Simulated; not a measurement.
# BaMo: what a guessed cell relaxes into, part 2 of 3

Where does this trial cell of BaMo go when cell and atoms are let free?

DFT PBE, scalar-relativistic, plane waves, PAW.

## (3) A loose first relaxation

Input file input.yaml:

```yaml
crystal:
  lattice:
    - [3.83428444, 0.0, 0.0]
    - [0.0, 3.83428444, 0.0]
    - [0.0, 0.0, 3.6571486]
  atoms:
    - { symbol: Ba, position: [0.0, 0.0, 0.0] }
    - { symbol: Mo, position: [0.5, 0.5, 0.0] }
basis:
  ecutwfc: 420
kpoints:
  mp_grid: { grid: [4, 4, 6] }
hamiltonian:
  xc: pbe
scf:
  occupations: { method: gaussian, width: 0.1 }
  lower_state_search: "off"
output:
  forces: true
  stress: true
  eigenvalues: true
relax:
  adjacent_minimum: "off"
  f_tol: 0.04
  max_steps: 70
  cell: { stress_tol: 0.4 }
```

Started as:

```bash
dft run input.yaml --threads 1 --pin off --max-ram 2560MiB --backend cpu --events-out ev --progress --plain --runs-dir out
```

What it wrote:

```text
Warning: RAYON_NUM_THREADS=1 ignored (pool sized by the plan → 1); use --threads N
Engine: dft, x86_64-unknown-linux-gnu
Pseudopotentials: kind: paw
Pseudopotential: Ba, paw, valence charge 10, recommended cutoff 420 eV (normal), Ba.paw
Pseudopotential: Mo, paw, valence charge 14, recommended cutoff 420 eV (normal), Mo.paw
Functional definition: PBE
  parameter kappa = 0.804
  parameter beta = 0.06672455060314922
  exchange = pbe_x(kappa = kappa, mu = beta*pi^2/3)
  correlation = pbe_c(beta = beta)
Crystal: 2 atoms, lattice volume = 53.766 Å³
Basis set: ecut = 420 eV, 1037 PW (Γ), exchange–correlation on 54×54×50 points (8 copies of the dense FFT grid, shifted against one another)
Bands: 16, of which v1, the nominal top of the filled ones, is band 12 counted from 1 (11 counted from 0)
Symmetry: 16 space group operations
Space group: P4/mmm (ITA 123), of the structure as read, at distance tolerance 3.8e-5 Å
k-points: 24 of 96
Non-local potential: Ba, projectors of the file, l = 0: 3, l = 1: 2, l = 2: 2, l = 3: 2
Non-local potential: Mo, projectors of the file, l = 0: 3, l = 1: 2, l = 2: 2, l = 3: 1
PAW form: soft (Blöchl's): semilocal exchange-correlation on the pseudo side does not see the compensation charge
PAW one-centre angular grid: Ba, 194 points (default); XC on 64 Gauss nodes
PAW one-centre angular grid: Mo, 590 points (default); XC on 64 Gauss nodes
Initial density: superposition of atomic densities (neutral atoms: chi_scale 0, normalization atom), corrected by the library's trained network
Initial wavefunctions: pseudopotential atomic-orbital guess
Functional: x = pbe(κ = 0.804, μ = 0.2195149727645171), c = pbe(β = 0.06672455060314922)
SCF iter   1: F=—  HF=-10900.482702 eV  |F-HF|=—  |Δ(HF+E_count)|=         —  Δρ=1.60e-2  dr2=1.44e-1  ethr=1.77e-3  ⟨swp⟩=6.6  Hψ=2273  notcnv=0
preconditioner: auto → Kerker (q_TF=auto, 2.385 Å⁻¹)  [metal: Δε(μ)=0.044 eV  Ē_g=8.271 eV  σ=0.100 eV  W_gap=0.24  n_scr=18 (ndim 8)  ℏωp=18.9 eV  f_vac=0.000  D(μ)=6.45/eV (n_scr^D=84)]
SCF iter   2: F=—  HF=-10900.473802 eV  |F-HF|=—  |Δ(HF+E_count)|=   8.90e-3  Δρ=8.80e-3  dr2=5.10e-2  ethr=5.98e-4  ⟨swp⟩=1.2  Hψ=581  notcnv=0
SCF iter   3: F=—  HF=-10900.469701 eV  |F-HF|=—  |Δ(HF+E_count)|=   4.10e-3  Δρ=1.61e-3  dr2=3.18e-3  ethr=2.13e-4  ⟨swp⟩=1.9  Hψ=472  notcnv=0
SCF iter   4: F=—  HF=-10900.469347 eV  |F-HF|=—  |Δ(HF+E_count)|=   3.53e-4  Δρ=7.30e-4  dr2=2.78e-4  ethr=1.32e-5  ⟨swp⟩=2.4  Hψ=617  notcnv=0
SCF iter   5: F=—  HF=-10900.469336 eV  |F-HF|=—  |Δ(HF+E_count)|=   1.09e-5  Δρ=1.88e-4  dr2=1.26e-5  ethr=1.16e-6  ⟨swp⟩=2.4  Hψ=598  notcnv=0
SCF iter   6: F=—  HF=-10900.469362 eV  |F-HF|=—  |Δ(HF+E_count)|=   2.54e-5  Δρ=3.72e-5  dr2=8.48e-7  ethr=5.25e-8  ⟨swp⟩=2.6  Hψ=671  notcnv=0
SCF iter   7: F=-10900.469362 eV  HF=-10900.469362 eV  |F-HF|=1.37e-8  |Δ(HF+E_count)|=   4.92e-7  Δρ=8.71e-6  dr2=5.98e-8  ethr=4.17e-10  ⟨swp⟩=6.8  Hψ=2059  notcnv=0
SCF 1 converged in 7 iterations: F = -10900.469362 eV  dr2 = 5.98e-8
relax step   1: F+E_penalty+E_count = -10900.46936209 eV  Δ(F+E_penalty+E_count) = +0.000e0 eV  max|allowed force component| = 3.846e-30 eV/Å  Δτ_max = 0.0000 Å  P = +5.274 GPa  Ω = 53.766 Å³  (7 SCF iters, dr2 threshold 1.00e-7 eV, accepted)
Crystal: 2 atoms, lattice volume = 55.570 Å³
Basis set: ecut = 420 eV, 1067 PW (Γ), exchange–correlation on 54×54×50 points (8 copies of the dense FFT grid, shifted against one another)
Initial density: handed on by an earlier stage of this run
Initial wavefunctions: those handed on with the density
iter 1 solved again at ethr=1.54e-3 eV; its pass at ethr=3.10e-3 eV (dr2=3.70e-1 eV) is discarded
SCF iter   1: F=—  HF=-10901.062695 eV  |F-HF|=—  |Δ(HF+E_count)|=         —  Δρ=2.03e-2  dr2=3.71e-1  ethr=1.54e-3  ⟨swp⟩=1.5  Hψ=3226  notcnv=0
preconditioner: auto → Kerker (q_TF=auto, 2.372 Å⁻¹)  [metal: Δε(μ)=0.036 eV  Ē_g=8.054 eV  σ=0.100 eV  W_gap=0.20  n_scr=10 (ndim 8)  ℏωp=18.6 eV  f_vac=0.000  D(μ)=5.79/eV (n_scr^D=80)]
SCF iter   2: F=—  HF=-10901.009490 eV  |F-HF|=—  |Δ(HF+E_count)|=   5.32e-2  Δρ=7.77e-3  dr2=2.01e-2  ethr=1.54e-3  ⟨swp⟩=2.6  Hψ=749  notcnv=0
SCF iter   3: F=—  HF=-10901.005971 eV  |F-HF|=—  |Δ(HF+E_count)|=   3.52e-3  Δρ=4.35e-3  dr2=7.14e-3  ethr=8.38e-5  ⟨swp⟩=2.2  Hψ=616  notcnv=0
SCF iter   4: F=—  HF=-10901.004739 eV  |F-HF|=—  |Δ(HF+E_count)|=   1.23e-3  Δρ=1.19e-3  dr2=7.76e-4  ethr=2.97e-5  ⟨swp⟩=2.2  Hψ=649  notcnv=0
SCF iter   5: F=—  HF=-10901.004631 eV  |F-HF|=—  |Δ(HF+E_count)|=   1.08e-4  Δρ=3.35e-4  dr2=7.42e-5  ethr=3.23e-6  ⟨swp⟩=2.5  Hψ=672  notcnv=0
SCF iter   6: F=—  HF=-10901.004615 eV  |F-HF|=—  |Δ(HF+E_count)|=   1.60e-5  Δρ=8.57e-5  dr2=4.75e-6  ethr=3.09e-7  ⟨swp⟩=2.5  Hψ=654  notcnv=0
SCF iter   7: F=—  HF=-10901.004616 eV  |F-HF|=—  |Δ(HF+E_count)|=   9.19e-7  Δρ=2.25e-5  dr2=4.41e-7  ethr=1.98e-8  ⟨swp⟩=2.2  Hψ=678  notcnv=0
SCF iter   8: F=-10901.004616 eV  HF=-10901.004616 eV  |F-HF|=1.67e-9  |Δ(HF+E_count)|=   6.57e-8  Δρ=4.41e-6  dr2=1.45e-8  ethr=8.33e-10  ⟨swp⟩=7.8  Hψ=2412  notcnv=0
SCF 2 converged in 8 iterations: F = -10901.004616 eV  dr2 = 1.45e-8
relax step   2: F+E_penalty+E_count = -10901.00461584 eV  Δ(F+E_penalty+E_count) = -5.353e-1 eV  max|allowed force component| = 2.919e-29 eV/Å  Δτ_max = 0.0000 Å  P = +2.548 GPa  Ω = 55.570 Å³  energy of the carried Pulay correction = -1.242e-4 eV  (8 SCF iters, dr2 threshold 2.00e-7 eV, accepted)
Crystal: 2 atoms, lattice volume = 55.425 Å³
Basis set: ecut = 420 eV, 1083 PW (Γ), exchange–correlation on 54×54×50 points (8 copies of the dense FFT grid, shifted against one another)
iter 1 solved again at ethr=6.39e-4 eV; its pass at ethr=3.10e-3 eV (dr2=1.53e-1 eV) is discarded
SCF iter   1: F=—  HF=-10901.395240 eV  |F-HF|=—  |Δ(HF+E_count)|=         —  Δρ=1.14e-2  dr2=1.55e-1  ethr=6.39e-4  ⟨swp⟩=1.8  Hψ=3368  notcnv=0
preconditioner: auto → Kerker (q_TF=auto, 2.373 Å⁻¹)  [metal: Δε(μ)=0.004 eV  Ē_g=7.940 eV  σ=0.100 eV  W_gap=0.02  n_scr=10 (ndim 8)  ℏωp=18.7 eV  f_vac=0.000  D(μ)=6.47/eV (n_scr^D=84)]
SCF iter   2: F=—  HF=-10901.371172 eV  |F-HF|=—  |Δ(HF+E_count)|=   2.41e-2  Δρ=4.42e-3  dr2=1.10e-2  ethr=6.39e-4  ⟨swp⟩=2.5  Hψ=683  notcnv=0
SCF iter   3: F=—  HF=-10901.369173 eV  |F-HF|=—  |Δ(HF+E_count)|=   2.00e-3  Δρ=2.58e-3  dr2=4.92e-3  ethr=4.58e-5  ⟨swp⟩=2.0  Hψ=564  notcnv=0
SCF iter   4: F=—  HF=-10901.368041 eV  |F-HF|=—  |Δ(HF+E_count)|=   1.13e-3  Δρ=6.89e-4  dr2=2.00e-4  ethr=2.05e-5  ⟨swp⟩=2.4  Hψ=683  notcnv=0
SCF iter   5: F=—  HF=-10901.368033 eV  |F-HF|=—  |Δ(HF+E_count)|=   8.85e-6  Δρ=2.60e-4  dr2=3.36e-5  ethr=8.35e-7  ⟨swp⟩=3.0  Hψ=772  notcnv=0
SCF iter   6: F=—  HF=-10901.368024 eV  |F-HF|=—  |Δ(HF+E_count)|=   8.27e-6  Δρ=9.43e-5  dr2=6.03e-6  ethr=1.40e-7  ⟨swp⟩=2.6  Hψ=687  notcnv=0
SCF iter   7: F=—  HF=-10901.368024 eV  |F-HF|=—  |Δ(HF+E_count)|=   5.05e-7  Δρ=2.13e-5  dr2=3.68e-7  ethr=2.51e-8  ⟨swp⟩=2.3  Hψ=691  notcnv=0
SCF iter   8: F=-10901.368024 eV  HF=-10901.368024 eV  |F-HF|=5.51e-9  |Δ(HF+E_count)|=   2.66e-8  Δρ=3.57e-6  dr2=1.21e-8  ethr=8.33e-10  ⟨swp⟩=8.5  Hψ=2477  notcnv=0
SCF 3 converged in 8 iterations: F = -10901.368024 eV  dr2 = 1.21e-8
relax step   3: F+E_penalty+E_count = -10901.36802375 eV  Δ(F+E_penalty+E_count) = -3.634e-1 eV  max|allowed force component| = 1.578e-29 eV/Å  Δτ_max = 0.0000 Å  P = +0.274 GPa  Ω = 55.425 Å³  energy of the carried Pulay correction = -9.960e-5 eV  (8 SCF iters, dr2 threshold 2.00e-7 eV, accepted)
Crystal: 2 atoms, lattice volume = 54.021 Å³
Basis set: ecut = 420 eV, 1051 PW (Γ), exchange–correlation on 54×54×50 points (8 copies of the dense FFT grid, shifted against one another)
iter 1 solved again at ethr=7.90e-4 eV; its pass at ethr=3.10e-3 eV (dr2=1.90e-1 eV) is discarded
SCF iter   1: F=—  HF=-10901.639569 eV  |F-HF|=—  |Δ(HF+E_count)|=         —  Δρ=1.24e-2  dr2=1.92e-1  ethr=7.90e-4  ⟨swp⟩=1.8  Hψ=3344  notcnv=0
preconditioner: auto → Kerker (q_TF=auto, 2.383 Å⁻¹)  [metal: Δε(μ)=0.023 eV  Ē_g=7.983 eV  σ=0.100 eV  W_gap=0.13  n_scr=10 (ndim 8)  ℏωp=18.9 eV  f_vac=0.000  D(μ)=7.45/eV (n_scr^D=112)]
SCF iter   2: F=—  HF=-10901.616720 eV  |F-HF|=—  |Δ(HF+E_count)|=   2.28e-2  Δρ=6.84e-3  dr2=6.00e-2  ethr=7.90e-4  ⟨swp⟩=2.0  Hψ=546  notcnv=0
SCF iter   3: F=—  HF=-10901.606853 eV  |F-HF|=—  |Δ(HF+E_count)|=   9.87e-3  Δρ=1.45e-3  dr2=1.47e-3  ethr=2.50e-4  ⟨swp⟩=2.0  Hψ=573  notcnv=0
SCF iter   4: F=—  HF=-10901.606969 eV  |F-HF|=—  |Δ(HF+E_count)|=   1.17e-4  Δρ=6.29e-4  dr2=1.93e-4  ethr=6.13e-6  ⟨swp⟩=2.3  Hψ=689  notcnv=0
SCF iter   5: F=—  HF=-10901.606966 eV  |F-HF|=—  |Δ(HF+E_count)|=   3.28e-6  Δρ=2.19e-4  dr2=4.70e-5  ethr=8.03e-7  ⟨swp⟩=2.4  Hψ=690  notcnv=0
SCF iter   6: F=—  HF=-10901.606962 eV  |F-HF|=—  |Δ(HF+E_count)|=   3.60e-6  Δρ=5.95e-5  dr2=2.36e-6  ethr=1.96e-7  ⟨swp⟩=2.2  Hψ=652  notcnv=0
SCF iter   7: F=-10901.606963 eV  HF=-10901.606963 eV  |F-HF|=1.53e-8  |Δ(HF+E_count)|=   1.60e-7  Δρ=1.24e-5  dr2=9.13e-8  ethr=8.33e-10  ⟨swp⟩=7.8  Hψ=2944  notcnv=0
SCF 4 converged in 7 iterations: F = -10901.606963 eV  dr2 = 9.13e-8
relax step   4: F+E_penalty+E_count = -10901.60696252 eV  Δ(F+E_penalty+E_count) = -2.389e-1 eV  max|allowed force component| = 1.041e-28 eV/Å  Δτ_max = 0.0000 Å  P = -0.107 GPa  Ω = 54.021 Å³  energy of the carried Pulay correction = +2.103e-5 eV  (7 SCF iters, dr2 threshold 2.00e-7 eV, accepted)
Crystal: 2 atoms, lattice volume = 52.669 Å³
Basis set: ecut = 420 eV, 1021 PW (Γ), exchange–correlation on 54×54×50 points (8 copies of the dense FFT grid, shifted against one another)
iter 1 solved again at ethr=1.06e-3 eV; its pass at ethr=3.10e-3 eV (dr2=2.56e-1 eV) is discarded
SCF iter   1: F=—  HF=-10901.785417 eV  |F-HF|=—  |Δ(HF+E_count)|=         —  Δρ=1.41e-2  dr2=2.59e-1  ethr=1.06e-3  ⟨swp⟩=1.8  Hψ=3410  notcnv=0
preconditioner: auto → Kerker (q_TF=auto, 2.393 Å⁻¹)  [metal: Δε(μ)=0.071 eV  Ē_g=8.128 eV  σ=0.100 eV  W_gap=0.35  n_scr=10 (ndim 8)  ℏωp=19.1 eV  f_vac=0.000  D(μ)=4.00/eV (n_scr^D=46)]
SCF iter   2: F=—  HF=-10901.743751 eV  |F-HF|=—  |Δ(HF+E_count)|=   4.17e-2  Δρ=5.64e-3  dr2=2.11e-2  ethr=1.06e-3  ⟨swp⟩=2.7  Hψ=686  notcnv=0
SCF iter   3: F=—  HF=-10901.739434 eV  |F-HF|=—  |Δ(HF+E_count)|=   4.32e-3  Δρ=3.24e-3  dr2=8.75e-3  ethr=8.79e-5  ⟨swp⟩=2.1  Hψ=567  notcnv=0
SCF iter   4: F=—  HF=-10901.736966 eV  |F-HF|=—  |Δ(HF+E_count)|=   2.47e-3  Δρ=8.09e-4  dr2=2.66e-4  ethr=3.65e-5  ⟨swp⟩=2.7  Hψ=701  notcnv=0
SCF iter   5: F=—  HF=-10901.736941 eV  |F-HF|=—  |Δ(HF+E_count)|=   2.51e-5  Δρ=2.91e-4  dr2=4.83e-5  ethr=1.11e-6  ⟨swp⟩=2.9  Hψ=725  notcnv=0
SCF iter   6: F=—  HF=-10901.736956 eV  |F-HF|=—  |Δ(HF+E_count)|=   1.42e-5  Δρ=6.96e-5  dr2=3.56e-6  ethr=2.01e-7  ⟨swp⟩=2.6  Hψ=635  notcnv=0
SCF iter   7: F=-10901.736956 eV  HF=-10901.736956 eV  |F-HF|=9.97e-9  |Δ(HF+E_count)|=   2.73e-8  Δρ=1.20e-5  dr2=8.01e-8  ethr=8.33e-10  ⟨swp⟩=8.6  Hψ=3091  notcnv=0
SCF 5 converged in 7 iterations: F = -10901.736956 eV  dr2 = 8.01e-8
relax step   5: F+E_penalty+E_count = -10901.73695555 eV  Δ(F+E_penalty+E_count) = -1.300e-1 eV  max|allowed force component| = 3.205e-30 eV/Å  Δτ_max = 0.0000 Å  P = +0.783 GPa  Ω = 52.669 Å³  energy of the carried Pulay correction = +1.399e-4 eV  (7 SCF iters, dr2 threshold 2.00e-7 eV, accepted)
Crystal: 2 atoms, lattice volume = 54.313 Å³
Basis set: ecut = 420 eV, 1041 PW (Γ), exchange–correlation on 54×54×50 points (8 copies of the dense FFT grid, shifted against one another)
iter 1 solved again at ethr=1.83e-5 eV; its pass at ethr=3.10e-3 eV (dr2=4.40e-3 eV) is discarded
SCF iter   1: F=—  HF=-10901.746548 eV  |F-HF|=—  |Δ(HF+E_count)|=         —  Δρ=2.65e-3  dr2=4.82e-3  ethr=1.83e-5  ⟨swp⟩=3.4  Hψ=3564  notcnv=0
preconditioner: auto → Kerker (q_TF=auto, 2.381 Å⁻¹)  [metal: Δε(μ)=0.034 eV  Ē_g=7.988 eV  σ=0.100 eV  W_gap=0.19  n_scr=10 (ndim 8)  ℏωp=18.9 eV  f_vac=0.000  D(μ)=4.06/eV (n_scr^D=46)]
SCF iter   2: F=—  HF=-10901.745818 eV  |F-HF|=—  |Δ(HF+E_count)|=   7.30e-4  Δρ=1.72e-3  dr2=2.25e-3  ethr=1.83e-5  ⟨swp⟩=1.2  Hψ=392  notcnv=0
SCF iter   3: F=—  HF=-10901.745279 eV  |F-HF|=—  |Δ(HF+E_count)|=   5.40e-4  Δρ=3.52e-4  dr2=3.79e-5  ethr=9.38e-6  ⟨swp⟩=2.2  Hψ=627  notcnv=0
SCF iter   4: F=—  HF=-10901.745344 eV  |F-HF|=—  |Δ(HF+E_count)|=   6.52e-5  Δρ=1.19e-4  dr2=1.13e-5  ethr=1.58e-7  ⟨swp⟩=3.2  Hψ=879  notcnv=0
SCF iter   5: F=—  HF=-10901.745343 eV  |F-HF|=—  |Δ(HF+E_count)|=   1.29e-6  Δρ=4.31e-5  dr2=1.67e-6  ethr=4.73e-8  ⟨swp⟩=2.3  Hψ=600  notcnv=0
SCF iter   6: F=-10901.745342 eV  HF=-10901.745342 eV  |F-HF|=1.69e-8  |Δ(HF+E_count)|=   4.61e-7  Δρ=1.30e-5  dr2=8.63e-8  ethr=8.33e-10  ⟨swp⟩=8.0  Hψ=2949  notcnv=0
SCF 6 converged in 6 iterations: F = -10901.745342 eV  dr2 = 8.63e-8
relax step   6: F+E_penalty+E_count = -10901.74534205 eV  Δ(F+E_penalty+E_count) = -8.386e-3 eV  max|allowed force component| = 3.155e-30 eV/Å  Δτ_max = 0.0000 Å  P = -0.186 GPa  Ω = 54.313 Å³  energy of the carried Pulay correction = +1.522e-5 eV  (6 SCF iters, dr2 threshold 2.00e-7 eV, accepted)
Crystal: 2 atoms, lattice volume = 53.819 Å³
Basis set: ecut = 420 eV, 1049 PW (Γ), exchange–correlation on 54×54×50 points (8 copies of the dense FFT grid, shifted against one another)
iter 1 solved again at ethr=8.59e-6 eV; its pass at ethr=3.10e-3 eV (dr2=2.06e-3 eV) is discarded
SCF iter   1: F=—  HF=-10901.748778 eV  |F-HF|=—  |Δ(HF+E_count)|=         —  Δρ=1.19e-3  dr2=1.28e-3  ethr=8.59e-6  ⟨swp⟩=3.7  Hψ=3382  notcnv=0
preconditioner: auto → Kerker (q_TF=auto, 2.385 Å⁻¹)  [metal: Δε(μ)=0.032 eV  Ē_g=7.974 eV  σ=0.100 eV  W_gap=0.18  n_scr=10 (ndim 8)  ℏωp=18.9 eV  f_vac=0.000  D(μ)=4.69/eV (n_scr^D=62)]
SCF iter   2: F=—  HF=-10901.748573 eV  |F-HF|=—  |Δ(HF+E_count)|=   2.05e-4  Δρ=7.66e-4  dr2=5.52e-4  ethr=5.33e-6  ⟨swp⟩=1.3  Hψ=408  notcnv=0
SCF iter   3: F=—  HF=-10901.748442 eV  |F-HF|=—  |Δ(HF+E_count)|=   1.32e-4  Δρ=1.63e-4  dr2=7.98e-6  ethr=2.30e-6  ⟨swp⟩=2.4  Hψ=646  notcnv=0
SCF iter   4: F=—  HF=-10901.748485 eV  |F-HF|=—  |Δ(HF+E_count)|=   4.32e-5  Δρ=5.33e-5  dr2=1.90e-6  ethr=3.32e-8  ⟨swp⟩=3.0  Hψ=759  notcnv=0
iter 5 did not close the SCF: its close was put off for the readings that it lacked (scf_convergence_deferred on its scf_iter line)
SCF iter   5: F=-10901.748485 eV  HF=-10901.748485 eV  |F-HF|=6.92e-8  |Δ(HF+E_count)|=   3.53e-8  Δρ=1.45e-5  dr2=1.69e-7  ethr=7.91e-9  ⟨swp⟩=2.6  Hψ=653  notcnv=0
SCF iter   6: F=-10901.748485 eV  HF=-10901.748485 eV  |F-HF|=9.58e-9  |Δ(HF+E_count)|=   2.44e-8  Δρ=5.46e-6  dr2=1.94e-8  ethr=7.04e-10  ⟨swp⟩=6.2  Hψ=2482  notcnv=0
SCF 7 converged in 6 iterations: F = -10901.748485 eV  dr2 = 1.94e-8
relax step   7: F+E_penalty+E_count = -10901.74848493 eV  Δ(F+E_penalty+E_count) = -3.143e-3 eV  max|allowed force component| = 9.072e-30 eV/Å  Δτ_max = 0.0000 Å  P = +0.008 GPa  Ω = 53.819 Å³  energy of the carried Pulay correction = +5.149e-5 eV  (6 SCF iters, dr2 threshold 2.00e-7 eV, accepted)
Basis set: ecut = 420 eV, 1049 PW (Γ), exchange–correlation on 60×60×40 points (8 copies of the dense FFT grid, shifted against one another)
Initial wavefunctions: pseudopotential atomic-orbital guess (no wavefunctions were taken with the density)
iter 1 solved again at ethr=1.02e-7 eV; its pass at ethr=3.10e-3 eV (dr2=2.45e-5 eV) is discarded
SCF iter   1: F=—  HF=-10901.750643 eV  |F-HF|=—  |Δ(HF+E_count)|=         —  Δρ=3.86e-4  dr2=7.09e-6  ethr=1.02e-7  ⟨swp⟩=3.4  Hψ=3521  notcnv=0
preconditioner: auto → Kerker (q_TF=auto, 2.385 Å⁻¹)  [metal: Δε(μ)=0.023 eV  Ē_g=7.979 eV  σ=0.100 eV  W_gap=0.13  n_scr=10 (ndim 8)  ℏωp=18.9 eV  f_vac=0.000  D(μ)=4.67/eV (n_scr^D=62)]
SCF iter   2: F=—  HF=-10901.750782 eV  |F-HF|=—  |Δ(HF+E_count)|=   1.38e-4  Δρ=1.98e-4  dr2=1.63e-6  ethr=2.95e-8  ⟨swp⟩=2.5  Hψ=629  notcnv=0
SCF iter   3: F=—  HF=-10901.750833 eV  |F-HF|=—  |Δ(HF+E_count)|=   5.08e-5  Δρ=1.66e-5  dr2=3.14e-8  ethr=6.77e-9  ⟨swp⟩=2.0  Hψ=668  notcnv=0
iter 4 did not close the SCF: its close was put off for the readings that it lacked (scf_convergence_deferred on its scf_iter line)
SCF iter   4: F=-10901.750833 eV  HF=-10901.750833 eV  |F-HF|=1.30e-9  |Δ(HF+E_count)|=   1.98e-7  Δρ=2.63e-6  dr2=1.21e-9  ethr=1.31e-10  ⟨swp⟩=2.0  Hψ=668  notcnv=0
iter 5 did not close the SCF: its close was put off for the readings that it lacked (scf_convergence_deferred on its scf_iter line)
SCF iter   5: F=-10901.750833 eV  HF=-10901.750833 eV  |F-HF|=2.18e-11  |Δ(HF+E_count)|=   1.35e-9  Δρ=5.86e-7  dr2=2.16e-10  ethr=5.05e-12  ⟨swp⟩=2.9  Hψ=696  notcnv=0
SCF iter   6: F=-10901.750833 eV  HF=-10901.750833 eV  |F-HF|=1.82e-12  |Δ(HF+E_count)|=  6.55e-11  Δρ=7.99e-8  dr2=4.20e-12  ethr=1.00e-12  ⟨swp⟩=3.0  Hψ=1253  notcnv=0
SCF 8 converged in 6 iterations: F = -10901.750833 eV  dr2 = 4.20e-12
relax step   8: F+E_penalty+E_count = -10901.75083282 eV  Δ(F+E_penalty+E_count) = -2.348e-3 eV  max|allowed force component| = 9.072e-30 eV/Å  Δτ_max = 0.0000 Å  P = +0.111 GPa  Ω = 53.819 Å³  stress off target by 3.49e-1 GPa  SCF on the basis re-selected at this cell (its energy is not comparable with the rows above)  (6 SCF iters)
basis re-selected at this cell: Δ(F+E_penalty+E_count) = -2.348e-3 eV, ΔP = +0.103 GPa vs the last step (what re-selecting the basis moved, of the pressure what is left beyond the Pulay correction that the steps carried, after the strain that the cell walked since its last selection, with what the two solves' SCF thresholds leave and, on support functions, any second-order correction that the steps lacked; it is no measure of the basis error at this ecutwfc). The dense FFT grid was sized anew with the basis: this SCF ran on 30×30×20 points, the steps before it on 27×27×25, so part of this shift can come from that change (see relax.cell in the input reference). This SCF's stress stands 3.49e-1 GPa from its target on what of the cell is left free (relax.cell.stress_tol is 4.00e-1 GPa) and its largest allowed force component is 9.07e-30 eV/Å (relax.f_tol is 4.00e-2 eV/Å): within both
SCF converged after 6 iterations
Free energy (F): -10901.750833 eV
Harris-Foulkes:  -10901.750833 eV  (|F-HF|=1.82e-12)
Internal energy: -10901.727509 eV  (E = F + TS)
E sigma→0 (E₀):  -10901.739171 eV
Entropy (-TS):   -0.023324 eV (-11.662 meV/atom)
Fermi energy:    12.752573 eV
--- Per-component energies (eV) ---
  E_band       = -165.085559
  E_kinetic    = 611.625212
  E_local      = -1460.837259  (includes V_loc(G=0)·N_el)
  E_nonlocal   = 204.835251
  E_hartree    = 511.989506
  E_xc         = -350.333522
  E_vxc        = -363.348430  (∫ρ·V_xc dr)
  E_paw        = -8428.643976  (= ΣΔE_a)
  E_vpaw       = -181.339321  (= ΣTr[D̂ρ^β])
  E_aug_tail   = 0.000042  (compensation charges beyond the density's cutoff)
  E_ewald      = -1990.362763
  E_smearing   = -0.023324  (= −TS)
  E_closure    = -0.000000  (closes the sum)
  Σ components = -10901.750833   (vs F -10901.750833, Δ=0.00e0)
--- Forces (eV/Å), atoms counted from 1 ---
  atom   1  Ba     0.00000000     0.00000000     0.00000000
  atom   2  Mo     0.00000000     0.00000000     0.00000000
  max |Σ_I F_I| component: 1.97e-29 eV/Å
--- Stress (GPa, compression-positive) ---
        0.340527       0.000000       0.000000
        0.000000       0.340527       0.000000
        0.000000       0.000000      -0.348635
  P = ⅓ Tr σ = 0.1108 GPa (1.108 kbar)
--- Band table (eV; the first three rows and the last of 24) ---
  k-point 0: bands = ["-47.8790", "-21.9639", "-21.9639", "-21.7469", "-15.2002", "-0.1844", "-0.1844", "2.5405", "9.0518", "9.9463", "10.7946", "11.0262", "14.2424", "14.2424", "14.5428", "17.6534"]
  k-point 1: bands = ["-47.8672", "-21.9511", "-21.9511", "-21.8686", "-14.9665", "0.0165", "0.0165", "0.8654", "9.7115", "10.2275", "11.1977", "11.4333", "13.1463", "13.1463", "16.8899", "17.6969"]
  k-point 2: bands = ["-47.8435", "-22.1063", "-21.9254", "-21.9254", "-14.4359", "-1.6549", "0.4592", "0.4592", "10.9020", "11.0034", "11.5768", "11.6091", "11.6091", "13.0871", "16.3936", "16.3936"]
  k-point 23: bands = ["-47.8311", "-22.2207", "-21.9204", "-21.9204", "-14.0851", "-2.6455", "0.4130", "0.4130", "9.8375", "9.8375", "12.4100", "12.5464", "13.4601", "15.5720", "15.6422", "15.6422"]
--- Relaxed structure (7 steps of the walk, 7 accepted, 1 SCFs on fresh bases) ---
  F+E_penalty+E_count = -10901.75083282 eV   max|allowed force component| = 9.072e-30 eV/Å   (the final SCF, on the basis selected at the relaxed cell)
  cell:  # Å, volume = 53.8188 Å³
    - [4.283515514175287, -1.5652283758790883e-33, 0.0]
    - [-1.5652283758790883e-33, 4.283515514175287, 0.0]
    - [0.0, 0.0, 2.9331411082191816]
  atoms:
    - { symbol: Ba, position: [-4.512778620071304e-35, 4.118046071574423e-84, 0.0] }
    - { symbol: Mo, position: [0.5, 0.5, 0.0] }
```

Run time: 7.2 s. Hardware: 1 thread of Intel Xeon 6975P-C (Granite Rapids), shared host; peak memory 0.4 GiB.

The steps of the relaxation:

| step | energy from step 1 (eV/cell) | largest force component (eV/Å) | pressure (GPa) | volume (Å³) |
| --- | --- | --- | --- | --- |
| 1 | 0.0000 | 0.0000 | 5.27 | 53.77 |
| 2 | -0.5353 | 0.0000 | 2.55 | 55.57 |
| 3 | -0.8987 | 0.0000 | 0.27 | 55.43 |
| 4 | -1.1376 | 0.0000 | -0.11 | 54.02 |
| 5 | -1.2676 | 0.0000 | 0.78 | 52.67 |
| 6 | -1.2760 | 0.0000 | -0.19 | 54.31 |
| 7 | -1.2791 | 0.0000 | 0.01 | 53.82 |
| 8 | -1.2815 | 0.0000 | 0.11 | 53.82 |

Step 1 is the start. Step 8 repeats the geometry before it on a plane-wave basis chosen anew for that cell, so its energy need not be comparable with the rows above.

|  | before | after | change |
| --- | --- | --- | --- |
| a (Å) | 3.834 | 4.284 | +11.7 % |
| b (Å) | 3.834 | 4.284 | +11.7 % |
| c (Å) | 3.657 | 2.933 | -19.8 % |
| volume (Å³/atom) | 26.88 | 26.91 | +0.1 % |
| shortest distance (Å) | 2.711 | 2.933 | +8.2 % |
| space group (0.01 Å) | P4/mmm | P4/mmm | same |

Forces and stress were held to the start's 16 operations: a distortion of lower symmetry was not tested.

(Continued in part 3 of 3.)
